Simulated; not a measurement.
# Li2Be: structure types compared, part 4 of 4

2 trial structures of Li2Be are relaxed, then compared.

DFT PBE, scalar-relativistic, plane waves, PAW. The steps go on from the part before.

## (7) Full relaxation (candidate B)

Contents of input.yaml:

```yaml
crystal:
  lattice:
    - [2.0861021698, -3.8010696561, 0.0]
    - [2.0861021698, 3.8010696561, 0.0]
    - [0.0, 0.0, 2.4218761313]
  atoms:
    - { symbol: Li, position: [0.3349687461, 0.6650312539, 0.5] }
    - { symbol: Li, position: [0.6650312539, 0.3349687461, 0.5] }
    - { symbol: Be, position: [0.0, 0.0, 0.0] }
basis:
  ecutwfc: 420
kpoints:
  mp_grid: { grid: [12, 12, 18] }
hamiltonian:
  xc: pbe
scf:
  occupations: { method: gaussian, width: 0.1 }
output:
  forces: true
  stress: true
  eigenvalues: true
relax:
  adjacent_minimum: "off"
  f_tol: 0.01
  max_steps: 80
  cell: { stress_tol: 0.05 }
```

Launch:

```bash
> dft run input.yaml --threads 1 --pin off --max-ram 2560MiB --backend cpu --events-out ev --progress --plain --runs-dir out
```

Log:

```text
Warning: RAYON_NUM_THREADS=1 ignored (pool sized by the plan → 1); use --threads N
Engine: dft, aarch64-unknown-linux-gnu
Pseudopotentials: kind: paw
Pseudopotential: Li, paw, valence charge 3, recommended cutoff 420 eV (normal), Li.paw
Pseudopotential: Be, paw, valence charge 2, recommended cutoff 420 eV (normal), Be.paw
Functional definition: PBE
  parameter kappa = 0.804
  parameter beta = 0.06672455060314922
  exchange = pbe_x(kappa = kappa, mu = beta*pi^2/3)
  correlation = pbe_c(beta = beta)
Crystal: 3 atoms, lattice volume = 38.408 Å³
Basis set: ecut = 420 eV, 727 PW (Γ), exchange–correlation on 60×60×36 points (8 copies of the dense FFT grid, shifted against one another)
Bands: 8, of which v1, the nominal top of the filled ones, is band 4 counted from 1 (3 counted from 0)
Symmetry: 8 space group operations
Space group: Cmmm (ITA 65), of the structure as read, at distance tolerance 3.4e-5 Å
k-points: 430 of 2592
Non-local potential: Li, projectors of the file, l = 0: 3, l = 1: 2, l = 2: 1
Non-local potential: Be, projectors of the file, l = 0: 2, l = 1: 2, l = 2: 1
PAW form: soft (Blöchl's): semilocal exchange-correlation on the pseudo side does not see the compensation charge
PAW one-centre angular grid: Li, 110 points (default); XC on 64 Gauss nodes
PAW one-centre angular grid: Be, 110 points (default); XC on 64 Gauss nodes
Initial density: superposition of atomic densities (neutral atoms: chi_scale 0, normalization atom), corrected by the library's trained network
Initial wavefunctions: pseudopotential atomic-orbital guess
Functional: x = pbe(κ = 0.804, μ = 0.2195149727645171), c = pbe(β = 0.06672455060314922)
SCF iter   1: F=—  HF=-501.456375 eV  |F-HF|=—  |Δ(HF+E_count)|=         —  Δρ=1.22e-3  dr2=9.07e-4  ethr=1.77e-3  ⟨swp⟩=5.0  Hψ=24486  notcnv=0
preconditioner: auto → none  [metal: Δε(μ)=0.002 eV  Ē_g=7.124 eV  σ=0.100 eV  W_gap=0.01  n_scr=6 (ndim 8)  ℏωp=12.0 eV  f_vac=0.000  D(μ)=1.37/eV (n_scr^D=6)  sad-step TF]
SCF iter   2: F=—  HF=-501.456180 eV  |F-HF|=—  |Δ(HF+E_count)|=   1.96e-4  Δρ=7.68e-4  dr2=3.59e-4  ethr=1.13e-5  ⟨swp⟩=1.0  Hψ=6880  notcnv=0
SCF iter   3: F=—  HF=-501.456130 eV  |F-HF|=—  |Δ(HF+E_count)|=   5.00e-5  Δρ=6.30e-5  dr2=3.04e-6  ethr=4.48e-6  ⟨swp⟩=2.0  Hψ=4129  notcnv=0
SCF iter   4: F=—  HF=-501.456120 eV  |F-HF|=—  |Δ(HF+E_count)|=   9.92e-6  Δρ=2.64e-5  dr2=7.01e-7  ethr=3.80e-8  ⟨swp⟩=2.0  Hψ=4222  notcnv=0
iter 5 did not close the SCF: its close was put off for the readings that it lacked (scf_convergence_deferred on its scf_iter line)
SCF iter   5: F=-501.456119 eV  HF=-501.456119 eV  |F-HF|=4.59e-8  |Δ(HF+E_count)|=   1.93e-7  Δρ=8.60e-6  dr2=7.43e-8  ethr=8.77e-9  ⟨swp⟩=1.4  Hψ=3660  notcnv=0
SCF iter   6: F=-501.456119 eV  HF=-501.456119 eV  |F-HF|=1.46e-9  |Δ(HF+E_count)|=   2.02e-8  Δρ=1.52e-6  dr2=2.34e-9  ethr=9.29e-10  ⟨swp⟩=2.4  Hψ=11325  notcnv=0
SCF 1 converged in 6 iterations: F = -501.456119 eV  dr2 = 2.34e-9
relax step   1: F+E_penalty+E_count = -501.45611941 eV  Δ(F+E_penalty+E_count) = +0.000e0 eV  max|allowed force component| = 1.430e-2 eV/Å  Δτ_max = 0.0000 Å  P = +0.084 GPa  Ω = 38.408 Å³  (6 SCF iters, dr2 threshold 1.00e-7 eV, accepted)
Crystal: 3 atoms, lattice volume = 38.602 Å³
Basis set: ecut = 420 eV, 749 PW (Γ), exchange–correlation on 60×60×36 points (8 copies of the dense FFT grid, shifted against one another)
Initial density: handed on by an earlier stage of this run
Initial wavefunctions: those handed on with the density
iter 1 solved again at ethr=3.63e-6 eV; its pass at ethr=3.10e-3 eV (dr2=2.91e-4 eV) is discarded
SCF iter   1: F=—  HF=-501.476153 eV  |F-HF|=—  |Δ(HF+E_count)|=         —  Δρ=6.84e-4  dr2=3.04e-4  ethr=3.63e-6  ⟨swp⟩=1.2  Hψ=30189  notcnv=0
preconditioner: auto → none  [metal: Δε(μ)=0.002 eV  Ē_g=7.097 eV  σ=0.100 eV  W_gap=0.01  n_scr=6 (ndim 8)  ℏωp=12.0 eV  f_vac=0.000  D(μ)=0.96/eV (n_scr^D=6)]
SCF iter   2: F=—  HF=-501.476120 eV  |F-HF|=—  |Δ(HF+E_count)|=   3.25e-5  Δρ=3.01e-4  dr2=2.94e-5  ethr=3.63e-6  ⟨swp⟩=1.9  Hψ=4086  notcnv=0
SCF iter   3: F=—  HF=-501.476135 eV  |F-HF|=—  |Δ(HF+E_count)|=   1.48e-5  Δρ=1.19e-4  dr2=4.68e-6  ethr=3.68e-7  ⟨swp⟩=1.0  Hψ=3446  notcnv=0
SCF iter   4: F=-501.476138 eV  HF=-501.476138 eV  |F-HF|=1.18e-8  |Δ(HF+E_count)|=   2.47e-6  Δρ=7.00e-6  dr2=3.68e-8  ethr=3.75e-9  ⟨swp⟩=3.0  Hψ=12143  notcnv=0
SCF 2 converged in 4 iterations: F = -501.476138 eV  dr2 = 3.68e-8
relax step   2: F+E_penalty+E_count = -501.47613753 eV  Δ(F+E_penalty+E_count) = -2.002e-2 eV  max|allowed force component| = 4.860e-3 eV/Å  Δτ_max = 0.0068 Å  P = -0.145 GPa  Ω = 38.602 Å³  energy of the carried Pulay correction = -1.144e-5 eV  (4 SCF iters, dr2 threshold 3.00e-7 eV, accepted)
Crystal: 3 atoms, lattice volume = 38.332 Å³
Basis set: ecut = 420 eV, 753 PW (Γ), exchange–correlation on 60×60×36 points (8 copies of the dense FFT grid, shifted against one another)
iter 1 solved again at ethr=2.11e-5 eV; its pass at ethr=3.10e-3 eV (dr2=1.69e-3 eV) is discarded
SCF iter   1: F=—  HF=-501.479074 eV  |F-HF|=—  |Δ(HF+E_count)|=         —  Δρ=1.33e-3  dr2=1.73e-3  ethr=2.11e-5  ⟨swp⟩=1.4  Hψ=30163  notcnv=0
preconditioner: auto → none  [metal: Δε(μ)=0.028 eV  Ē_g=7.124 eV  σ=0.100 eV  W_gap=0.16  n_scr=6 (ndim 8)  ℏωp=12.0 eV  f_vac=0.000  D(μ)=0.78/eV (n_scr^D=6)]
SCF iter   2: F=—  HF=-501.478529 eV  |F-HF|=—  |Δ(HF+E_count)|=   5.45e-4  Δρ=2.94e-4  dr2=3.42e-5  ethr=2.11e-5  ⟨swp⟩=1.9  Hψ=4036  notcnv=0
SCF iter   3: F=—  HF=-501.478535 eV  |F-HF|=—  |Δ(HF+E_count)|=   5.61e-6  Δρ=1.35e-4  dr2=4.85e-6  ethr=4.27e-7  ⟨swp⟩=1.5  Hψ=3811  notcnv=0
SCF iter   4: F=-501.478537 eV  HF=-501.478537 eV  |F-HF|=1.28e-7  |Δ(HF+E_count)|=   1.64e-6  Δρ=3.03e-5  dr2=2.39e-7  ethr=3.75e-9  ⟨swp⟩=3.0  Hψ=12182  notcnv=0
the search or the solves at the SCF's close seem to have found levels that the self-consistency loop had missed (the run counts 1). By its estimate they hold under 1e-12 electrons; where the run keeps them, the occupations were computed again with them
SCF 3 converged in 4 iterations: F = -501.478537 eV  dr2 = 2.39e-7
relax step   3: F+E_penalty+E_count = -501.47853667 eV  Δ(F+E_penalty+E_count) = -2.399e-3 eV  max|allowed force component| = 3.040e-2 eV/Å  Δτ_max = 0.0139 Å  P = +0.122 GPa  Ω = 38.332 Å³  energy of the carried Pulay correction = +4.501e-6 eV  (4 SCF iters, dr2 threshold 3.00e-7 eV, accepted)
Crystal: 3 atoms, lattice volume = 38.436 Å³
Basis set: ecut = 420 eV, 745 PW (Γ), exchange–correlation on 60×60×36 points (8 copies of the dense FFT grid, shifted against one another)
iter 1 solved again at ethr=4.02e-6 eV; its pass at ethr=3.10e-3 eV (dr2=3.22e-4 eV) is discarded
SCF iter   1: F=—  HF=-501.479349 eV  |F-HF|=—  |Δ(HF+E_count)|=         —  Δρ=5.57e-4  dr2=3.29e-4  ethr=4.02e-6  ⟨swp⟩=2.2  Hψ=29233  notcnv=0
preconditioner: auto → none  [metal: Δε(μ)=0.005 eV  Ē_g=7.107 eV  σ=0.100 eV  W_gap=0.03  n_scr=6 (ndim 8)  ℏωp=12.0 eV  f_vac=0.000  D(μ)=0.78/eV (n_scr^D=6)]
SCF iter   2: F=—  HF=-501.479238 eV  |F-HF|=—  |Δ(HF+E_count)|=   1.11e-4  Δρ=1.05e-4  dr2=6.57e-6  ethr=4.02e-6  ⟨swp⟩=1.9  Hψ=4086  notcnv=0
SCF iter   3: F=—  HF=-501.479242 eV  |F-HF|=—  |Δ(HF+E_count)|=   3.91e-6  Δρ=3.62e-5  dr2=3.30e-7  ethr=3.75e-9  ⟨swp⟩=5.4  Hψ=17940  notcnv=0
SCF iter   4: F=-501.479242 eV  HF=-501.479242 eV  |F-HF|=6.44e-9  |Δ(HF+E_count)|=  9.65e-10  Δρ=1.28e-5  dr2=3.88e-8  ethr=3.75e-9  ⟨swp⟩=3.1  Hψ=8685  notcnv=0
SCF 4 converged in 4 iterations: F = -501.479242 eV  dr2 = 3.88e-8
relax step   4: F+E_penalty+E_count = -501.47924189 eV  Δ(F+E_penalty+E_count) = -7.052e-4 eV  max|allowed force component| = 6.617e-4 eV/Å  Δτ_max = 0.0083 Å  P = +0.013 GPa  Ω = 38.436 Å³  energy of the carried Pulay correction = -1.656e-6 eV  (4 SCF iters, dr2 threshold 3.00e-7 eV, accepted)
Basis set: ecut = 420 eV, 745 PW (Γ), exchange–correlation on 60×60×32 points (8 copies of the dense FFT grid, shifted against one another)
Initial wavefunctions: pseudopotential atomic-orbital guess (no wavefunctions were taken with the density)
iter 1 solved again at ethr=4.38e-8 eV; its pass at ethr=3.10e-3 eV (dr2=3.50e-6 eV) is discarded
SCF iter   1: F=—  HF=-501.479181 eV  |F-HF|=—  |Δ(HF+E_count)|=         —  Δρ=1.30e-4  dr2=1.77e-7  ethr=4.38e-8  ⟨swp⟩=2.2  Hψ=32726  notcnv=0
preconditioner: auto → none  [metal: Δε(μ)=0.024 eV  Ē_g=7.109 eV  σ=0.100 eV  W_gap=0.13  n_scr=6 (ndim 8)  ℏωp=12.0 eV  f_vac=0.000  D(μ)=0.79/eV (n_scr^D=6)]
SCF iter   2: F=—  HF=-501.479247 eV  |F-HF|=—  |Δ(HF+E_count)|=   6.64e-5  Δρ=6.51e-5  dr2=4.75e-8  ethr=2.22e-9  ⟨swp⟩=2.0  Hψ=5174  notcnv=0
SCF iter   3: F=—  HF=-501.479256 eV  |F-HF|=—  |Δ(HF+E_count)|=   8.38e-6  Δρ=2.19e-6  dr2=1.77e-9  ethr=5.94e-10  ⟨swp⟩=2.0  Hψ=5175  notcnv=0
SCF iter   4: F=—  HF=-501.479256 eV  |F-HF|=—  |Δ(HF+E_count)|=   5.11e-9  Δρ=4.74e-7  dr2=1.03e-10  ethr=2.21e-11  ⟨swp⟩=2.0  Hψ=4205  notcnv=0
SCF iter   5: F=-501.479256 eV  HF=-501.479256 eV  |F-HF|=6.54e-12  |Δ(HF+E_count)|=  4.45e-11  Δρ=1.30e-7  dr2=4.61e-12  ethr=1.00e-12  ⟨swp⟩=4.7  Hψ=10729  notcnv=0
SCF 5 converged in 5 iterations: F = -501.479256 eV  dr2 = 4.61e-12
relax step   5: F+E_penalty+E_count = -501.47925552 eV  Δ(F+E_penalty+E_count) = -1.363e-5 eV  max|allowed force component| = 6.426e-4 eV/Å  Δτ_max = 0.0000 Å  P = +0.014 GPa  Ω = 38.436 Å³  stress off target by 2.72e-2 GPa  SCF on the basis re-selected at this cell (its energy is not comparable with the rows above)  (5 SCF iters)
basis re-selected at this cell: Δ(F+E_penalty+E_count) = -1.363e-5 eV, ΔP = +0.001 GPa vs the last step (what re-selecting the basis moved, of the pressure what is left beyond the Pulay correction that the steps carried, after the strain that the cell walked since its last selection, with what the two solves' SCF thresholds leave and, on support functions, any second-order correction that the steps lacked; it is no measure of the basis error at this ecutwfc). The dense FFT grid was sized anew with the basis: this SCF ran on 30×30×16 points, the steps before it on 30×30×18, so part of this shift can come from that change (see relax.cell in the input reference). This SCF's stress stands 2.72e-2 GPa from its target on what of the cell is left free (relax.cell.stress_tol is 5.00e-2 GPa) and its largest allowed force component is 6.43e-4 eV/Å (relax.f_tol is 1.00e-2 eV/Å): within both
SCF converged after 5 iterations
Free energy (F): -501.479256 eV
Harris-Foulkes:  -501.479256 eV  (|F-HF|=6.54e-12)
Internal energy: -501.475312 eV  (E = F + TS)
E sigma→0 (E₀):  -501.477284 eV
Entropy (-TS):   -0.003943 eV (-1.314 meV/atom)
Fermi energy:    2.908775 eV
--- Per-component energies (eV) ---
  E_band       = -168.997055
  E_kinetic    = 61.701956
  E_local      = -242.079708  (includes V_loc(G=0)·N_el)
  E_nonlocal   = -61.607700
  E_hartree    = 72.981138
  E_xc         = -39.542798
  E_vxc        = -46.280582  (∫ρ·V_xc dr)
  E_paw        = -101.577248  (= ΣΔE_a)
  E_vpaw       = -26.693351  (= ΣTr[D̂ρ^β])
  E_aug_tail   = 0.000047  (compensation charges beyond the density's cutoff)
  E_ewald      = -191.351001
  E_smearing   = -0.003943  (= −TS)
  E_closure    = 0.000000  (closes the sum)
  Σ components = -501.479256   (vs F -501.479256, Δ=0.00e0)
--- Forces (eV/Å), atoms counted from 1 ---
  atom   1  Li     0.00000000     0.00064261     0.00000000
  atom   2  Li     0.00000000    -0.00064261     0.00000000
  atom   3  Be    -0.00000000     0.00000000     0.00000000
  max |Σ_I F_I| component: 1.08e-19 eV/Å
--- Stress (GPa, compression-positive) ---
       -0.001116       0.000000      -0.000000
       -0.000000       0.014656       0.000000
       -0.000000       0.000000       0.027185
  P = ⅓ Tr σ = 0.0136 GPa (0.136 kbar)
--- Band table (eV; the first three rows and the last of 430) ---
  k-point 0: bands = ["-42.9585", "-42.8808", "-2.8262", "3.7298", "3.7310", "5.3039", "5.3044", "8.1109"]
  k-point 1: bands = ["-42.9557", "-42.8783", "-2.7661", "3.8098", "3.8110", "5.3861", "5.3866", "8.0677"]
  k-point 2: bands = ["-42.9477", "-42.8712", "-2.5861", "4.0495", "4.0507", "5.6326", "5.6331", "7.9194"]
  k-point 429: bands = ["-42.8434", "-42.8208", "2.3827", "3.4731", "4.5957", "7.9203", "8.2355", "8.7707"]
--- Relaxed structure (4 steps of the walk, 4 accepted, 1 SCFs on fresh bases) ---
  F+E_penalty+E_count = -501.47925552 eV   max|allowed force component| = 6.426e-4 eV/Å   (the final SCF, on the basis selected at the relaxed cell)
  cell:  # Å, volume = 38.4361 Å³
    - [2.172531015985028, -3.762250114930358, -7.5146129447751e-34]
    - [2.172531015985028, 3.762250114930358, 9.300775640248801e-34]
    - [2.4192855162187013e-34, 5.357016831728966e-34, 2.351235774341691]
  atoms:
    - { symbol: Li, position: [0.3333439264410699, 0.6666560735589301, 0.4999999999999999] }
    - { symbol: Li, position: [0.6666560735589301, 0.3333439264410699, 0.4999999999999999] }
    - { symbol: Be, position: [-5.866289787778619e-35, -5.866289787778619e-35, -9.298302592405927e-35] }
```

It took 37 s on 1 thread of Arm Neoverse V2, shared host; peak memory 0.45 GiB.

Relaxation path:

| step | energy from step 1 (eV/cell) | largest force component (eV/Å) | pressure (GPa) | volume (Å³) |
| --- | --- | --- | --- | --- |
| 1 | 0.0000 | 0.0143 | 0.08 | 38.41 |
| 2 | -0.0200 | 0.0049 | -0.14 | 38.60 |
| 3 | -0.0224 | 0.0304 | 0.12 | 38.33 |
| 4 | -0.0231 | 0.0007 | 0.01 | 38.44 |
| 5 | -0.0231 | 0.0006 | 0.01 | 38.44 |

Step 1 is the start. Step 5 repeats the geometry before it on a plane-wave basis chosen anew for that cell, so its energy need not be comparable with the rows above.

Lengths and angles in the start's conventional setting:

|  | before | after | change |
| --- | --- | --- | --- |
| a (Å) | 4.172 | 4.345 | +4.1 % |
| b (Å) | 7.602 | 7.525 | -1.0 % |
| c (Å) | 2.422 | 2.351 | -2.9 % |
| volume (Å³/atom) | 12.80 | 12.81 | +0.1 % |
| shortest distance (Å) | 2.422 | 2.351 | -2.9 % |
| space group (0.01 Å) | Cmmm | P6/mmm | changed |

Forces and stress were held to the start's 8 operations: a distortion of lower symmetry was not tested.

## (8) What came out

This closing draws on all 4 parts. Changes of volume or cell count from the first structure of part 1.

Formation energies count from the elements, computed with the same settings in runs not shown here.

Rows marked E are candidates relaxed earlier by the same steps.

```
candidate                                       start  space group at the end  atoms  volume (Å³/atom)  energy above the lowest (meV/atom)  gap on the mesh (eV)  formation energy (eV/atom)
        B  random cell with space group Pba2 (No. 32)                  P6/mmm      3             12.81                                 0.0                  0.00                      +0.220
        A                TbCd2 type (P6/mmm, No. 191)                  P6/mmm      3             12.82                                 0.0                  0.00                      +0.220
       E1                 AlB2 type (P6/mmm, No. 191)                  P6/mmm      3             12.82                                 0.0                  0.00                      +0.220
```

In words: B and A end within 0.1 meV/atom of each other in the same space group, most likely the same structure. Other structures, not tried here, may lie lower. Candidate B ended in another space group than at the start: Pba2 to P6/mmm. The lowest formation energy here, +0.22 eV/atom, is positive, so the elements lie lower than the structures tried; another structure of the compound can lie lower.
